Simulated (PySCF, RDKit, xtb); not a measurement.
# CH4S2Si: a search for the lowest isomer, part 4 of 4

Task: start from the formula CH4S2Si, draw up candidate structures, narrow them down in stages, and characterise the one that lies lowest at 298.15 K.

xtb, the unnamed code and PySCF; isolated molecules.

## 15. NMR shieldings (GIAO PBE0/pcSseg-1)

An in-house driver calls PySCF's response routines at GIAO PBE0/pcSseg-1; it has no typed input.

The program printed:

```text
coarse grid: 8440 points
cycle   1  E = -1125.8608082475  dE =  3.073e-01  |g| = 4.475e-01  |ddm| = 2.679e+00
cycle   2  E = -1125.7426181183  dE =  1.182e-01  |g| = 7.582e-01  |ddm| = 1.567e+00
cycle   3  E = -1125.9224202648  dE = -1.798e-01  |g| = 1.290e-01  |ddm| = 1.134e+00
cycle   4  E = -1125.9273446724  dE = -4.924e-03  |g| = 3.164e-02  |ddm| = 1.897e-01
cycle   5  E = -1125.9276266767  dE = -2.820e-04  |g| = 6.485e-03  |ddm| = 3.883e-02
cycle   6  E = -1125.9276390954  dE = -1.242e-05  |g| = 1.603e-03  |ddm| = 9.733e-03
cycle   7  E = -1125.9276396043  dE = -5.089e-07  |g| = 3.070e-04  |ddm| = 1.741e-03
final grid: 68120 points
cycle   8  E = -1125.9540400599  dE = -1.106e-05  |g| = 6.745e-03  |ddm| = 1.946e-02
cycle   9  E = -1125.9540267156  dE =  1.334e-05  |g| = 9.357e-03  |ddm| = 1.693e-02
cycle  10  E = -1125.9540509869  dE = -2.427e-05  |g| = 1.335e-03  |ddm| = 1.159e-02
cycle  11  E = -1125.9540515900  dE = -6.031e-07  |g| = 1.786e-04  |ddm| = 1.953e-03
cycle  12  E = -1125.9540515979  dE = -7.839e-09  |g| = 4.368e-05  |ddm| = 2.458e-04
cycle  13  E = -1125.9540515984  dE = -5.252e-10  |g| = 1.025e-05  |ddm| = 6.311e-05
converged SCF energy = -1125.9540515984

GIAO shielding tensors (ppm)
atom      isotropic    diamagn.    paramagn.     s11        s22        s33       span
  0 C      172.962     256.751     -83.789    159.705    163.599    195.582     35.876
  1 S      363.116    1058.674    -695.558     88.544    318.098    682.706    594.161
  2 S      518.361    1054.309    -535.948    312.875    506.659    735.550    422.675
  3 Si     169.685     879.776    -710.092   -100.392    268.041    341.406    441.797
  4 H       30.083      31.508      -1.425     25.965     28.294     35.992     10.027
  5 H       30.252      34.223      -3.970     25.684     28.313     36.760     11.076
  6 H       30.075      30.757      -0.682     25.993     28.241     35.991      9.998
  7 H       28.200      24.942       3.258     21.815     25.930     36.855     15.040
```

It took 4.5 s on 2 threads of Arm Neoverse V1, shared host; peak memory 0.46 GiB.

Isotropic shieldings, averaged over atoms that the bond graph makes equivalent (absolute, not shifts):

| atoms | shielding (ppm) |
| --- | --- |
| C1 | 173.0 |
| S2 | 363.1 |
| S3 | 518.4 |
| Si4 | 169.7 |
| H5, H6, H7 | 30.14 |
| H8 | 28.20 |

## 16. The cation at the same geometry (PBE0/def2-TZVPD)

File calc.py:

```python
from pyscf import gto, dft

mol = gto.Mole()
mol.atom = '''
C       -1.203328      -0.944061       0.857384
S        0.709022      -1.567534       3.643990
S       -2.457609      -3.101079       2.860462
Si      -0.837559      -1.789988       2.474247
H       -1.321503      -1.690196       0.055864
H       -0.384028      -0.258892       0.600541
H       -2.144396      -0.376395       0.931075
H       -1.930297      -3.536753       4.026221
'''
mol.max_memory = 3720
mol.charge = 1
mol.spin = 1
mol.verbose = 3
mol.basis = 'def2-tzvpd'
mol.build()

mf = dft.UKS(mol)
mf.xc = 'pbe0'
mf = mf.density_fit(auxbasis='def2-universal-jkfit')
mf.grids.level = 3
mf.conv_tol = 1e-09
mf.max_cycle = 100
mf.kernel()
if not mf.converged:
    mf = mf.newton().run(mf.mo_coeff, mf.mo_occ)
for _ in range(3):
    mo, _, stable, _ = mf.stability(return_status=True)
    if stable:
        break
    mf.kernel(mf.make_rdm1(mo, mf.mo_occ))

e_final = mf.e_tot
print('E = %.10f Eh' % e_final)
```

The run is started by

```
$ OMP_NUM_THREADS=2 python calc.py
```

The program printed:

```text
WARN: HOMO -0.308480562777074 >= LUMO -0.308480562777077

converged SCF energy = -1125.73044555131  <S^2> = 0.75636227  2S+1 = 2.0063522
<class 'pyscf.df.df_jk.DFUKS'> wavefunction is stable in the internal stability analysis
E = -1125.7304455513 Eh
```

It took 6.5 min on 2 threads of Arm Neoverse V1, shared host; peak memory 0.93 GiB.

## 17. The anion at the same geometry (PBE0/def2-TZVPD)

File run.py:

```python
from pyscf import gto, dft

mol = gto.M(
    atom='''
C   -1.203328  -0.944061   0.857384
S    0.709022  -1.567534   3.643990
S   -2.457609  -3.101079   2.860462
Si  -0.837559  -1.789988   2.474247
H   -1.321503  -1.690196   0.055864
H   -0.384028  -0.258892   0.600541
H   -2.144396  -0.376395   0.931075
H   -1.930297  -3.536753   4.026221
''',
    verbose=3,
    basis='def2-tzvpd',
    charge=-1,
    max_memory=3720,
    spin=1,
)

mf = dft.UKS(mol)
mf.xc = 'pbe0'
mf = mf.density_fit(auxbasis='def2-universal-jkfit')
mf.conv_tol = 1e-09
mf.grids.level = 3
mf.max_cycle = 100
mf.kernel()
if not mf.converged:
    mf = mf.newton().run(mf.mo_coeff, mf.mo_occ)
for _ in range(3):
    mo, _, stable, _ = mf.stability(return_status=True)
    if stable:
        break
    mf.kernel(mf.make_rdm1(mo, mf.mo_occ))

e_final = mf.e_tot
print('E = %.10f Eh' % e_final)
```

The run is started by

```
$ OMP_NUM_THREADS=2 python run.py
```

The program printed:

```text
WARN: HOMO -0.0941348510331252 >= LUMO -0.0941348510331252

converged SCF energy = -1126.06081186172  <S^2> = 0.75654053  2S+1 = 2.0065299
<class 'pyscf.df.df_jk.DFUKS'> wavefunction is stable in the internal stability analysis
E = -1126.0608118617 Eh
```

It took 5.7 min on 2 threads of Arm Neoverse V1, shared host; peak memory 0.93 GiB.

## 18. The triplet at the same geometry (PBE0/def2-TZVPD)

File run.py:

```python
from pyscf import gto, dft

system = gto.M(
    atom=[
    ('C', (-1.203328, -0.944061, 0.857384)),
    ('S', (0.709022, -1.567534, 3.643990)),
    ('S', (-2.457609, -3.101079, 2.860462)),
    ('Si', (-0.837559, -1.789988, 2.474247)),
    ('H', (-1.321503, -1.690196, 0.055864)),
    ('H', (-0.384028, -0.258892, 0.600541)),
    ('H', (-2.144396, -0.376395, 0.931075)),
    ('H', (-1.930297, -3.536753, 4.026221)),
],
    verbose=3,
    basis='def2-tzvpd',
    spin=2,
    max_memory=3720,
    charge=0,
)

ks = dft.UKS(system, xc='pbe0')
ks = ks.density_fit(auxbasis='def2-universal-jkfit')
ks.grids.level = 3
ks.max_cycle = 100
ks.conv_tol = 1e-09
ks.kernel()
if not ks.converged:
    ks = ks.newton().run(ks.mo_coeff, ks.mo_occ)
for _ in range(3):
    mo, _, stable, _ = ks.stability(return_status=True)
    if stable:
        break
    ks.kernel(ks.make_rdm1(mo, ks.mo_occ))

e_tot = ks.e_tot
print('E = %.10f Eh' % e_tot)
```

The run is started by

```
$ OMP_NUM_THREADS=2 python run.py
```

The program printed:

```text
WARN: HOMO -0.0941348510331252 >= LUMO -0.308480562777077

WARN: HOMO -0.120107432079184 >= LUMO -0.193753241912368

WARN: HOMO -0.128097198024822 >= LUMO -0.198065231748668

WARN: HOMO -0.131455011533241 >= LUMO -0.205536237730239

WARN: HOMO -0.131691117439519 >= LUMO -0.198395388790871

WARN: HOMO -0.131456073536334 >= LUMO -0.197529109618166

WARN: HOMO -0.131948123481774 >= LUMO -0.197434768178351

WARN: HOMO -0.131915152962527 >= LUMO -0.197380244209317

WARN: HOMO -0.131916300850708 >= LUMO -0.197385410190392

WARN: HOMO -0.13193148929977 >= LUMO -0.197391655700688

WARN: HOMO -0.131924114315453 >= LUMO -0.19738437304623

WARN: HOMO -0.131928175889396 >= LUMO -0.197389345967625

WARN: HOMO -0.131927179808425 >= LUMO -0.197388161919523

converged SCF energy = -1125.93034592427  <S^2> = 2.0093301  2S+1 = 3.0062136
<class 'pyscf.df.df_jk.DFUKS'> wavefunction is stable in the internal stability analysis
E = -1125.9303459243 Eh
```

It took 6.3 min on 2 threads of Arm Neoverse V1, shared host; peak memory 0.93 GiB.

## 19. Stability of the closed-shell solution (PBE0/def2-SVP)

File start.xyz:

```xyz
8
CH4S2Si
C     -1.203328    -0.944061     0.857384
S      0.709022    -1.567534     3.643990
S     -2.457609    -3.101079     2.860462
Si    -0.837559    -1.789988     2.474247
H     -1.321503    -1.690196     0.055864
H     -0.384028    -0.258892     0.600541
H     -2.144396    -0.376395     0.931075
H     -1.930297    -3.536753     4.026221
```

File input.py:

```python
from pyscf import gto, dft

system = gto.Mole()
system.atom = 'start.xyz'
system.spin = 0
system.verbose = 3
system.basis = 'def2-svp'
system.max_memory = 3720
system.build()

mf = dft.RKS(system, xc='pbe0')
mf = mf.density_fit(auxbasis='def2-universal-jkfit')
mf.grids.level = 3
mf.max_cycle = 100
mf.kernel()
if not mf.converged:
    mf = mf.newton().run(mf.mo_coeff, mf.mo_occ)

e_final = mf.e_tot
print('E = %.10f Eh' % e_final)
mo_i, mo_e, stable_i, stable_e = mf.stability(internal=True, external=True, return_status=True)
print('stable: internal', stable_i, 'external', stable_e)
```

The run is started by

```
$ OMP_NUM_THREADS=2 python input.py
```

The program printed:

```text
converged SCF energy = -1125.63587641133
E = -1125.6358764113 Eh
<class 'pyscf.df.df_jk.DFRKS'> wavefunction is stable in the internal stability analysis
<class 'pyscf.df.df_jk.DFRKS'> wavefunction is stable in the real -> complex stability analysis
<class 'pyscf.df.df_jk.DFRKS'> wavefunction is stable in the RHF/RKS -> UHF/UKS stability analysis
stable: internal True external True
```

Run time: 53 s. Hardware: 2 threads of Arm Neoverse V1, shared host; peak memory 0.52 GiB.

## 20. Summary of results

This closing draws on all 4 parts.

| quantity | value |
| --- | --- |
| lowest structure found | C[Si](=S)S, singlet |
| next finalist | C[SiH]1SS1, singlet, 13.9 kcal/mol higher in G |
| share at equilibrium, among the finalists | 100.0 % |
| funnel | 94 starts, 78 minima at GFN2-xTB from these starts (82 with those found later), 14 screening runs, 3 relaxed, 3 ranked |
| lowest excitation (TD-B3LYP/def2-SVPD) | 3.71 eV (f = 0.000) |
| strongest of the states computed, same level | 5.01 eV (f = 0.120) |
| lowest triplet excitation, same level, Tamm-Dancoff | 3.46 eV |

In words: The search ends on `C[Si](=S)S`. Among the finalists first place is clear (13.9 kcal/mol); structures outside the list aren't covered. r2SCAN-D4/def2-SVP, PBE0-D3(BJ)/def2-SVP, HF/def2-SVP and MP2/def2-SVP already put its bonding pattern lowest among the structures in one piece; GFN2-xTB favours the singlet CS[SiH]=S; HF/STO-3G favours the singlet C1S[SiH2]S1 (c505a, not a finalist). The search is not exhaustive (a finite list of starts, one conformer a finalist), so a lower isomer can't be ruled out. Patterns outside the rules of the enumeration were met only by chance. The lowest isomer need not be the one that is made and kept in a bottle, which depends on barriers.
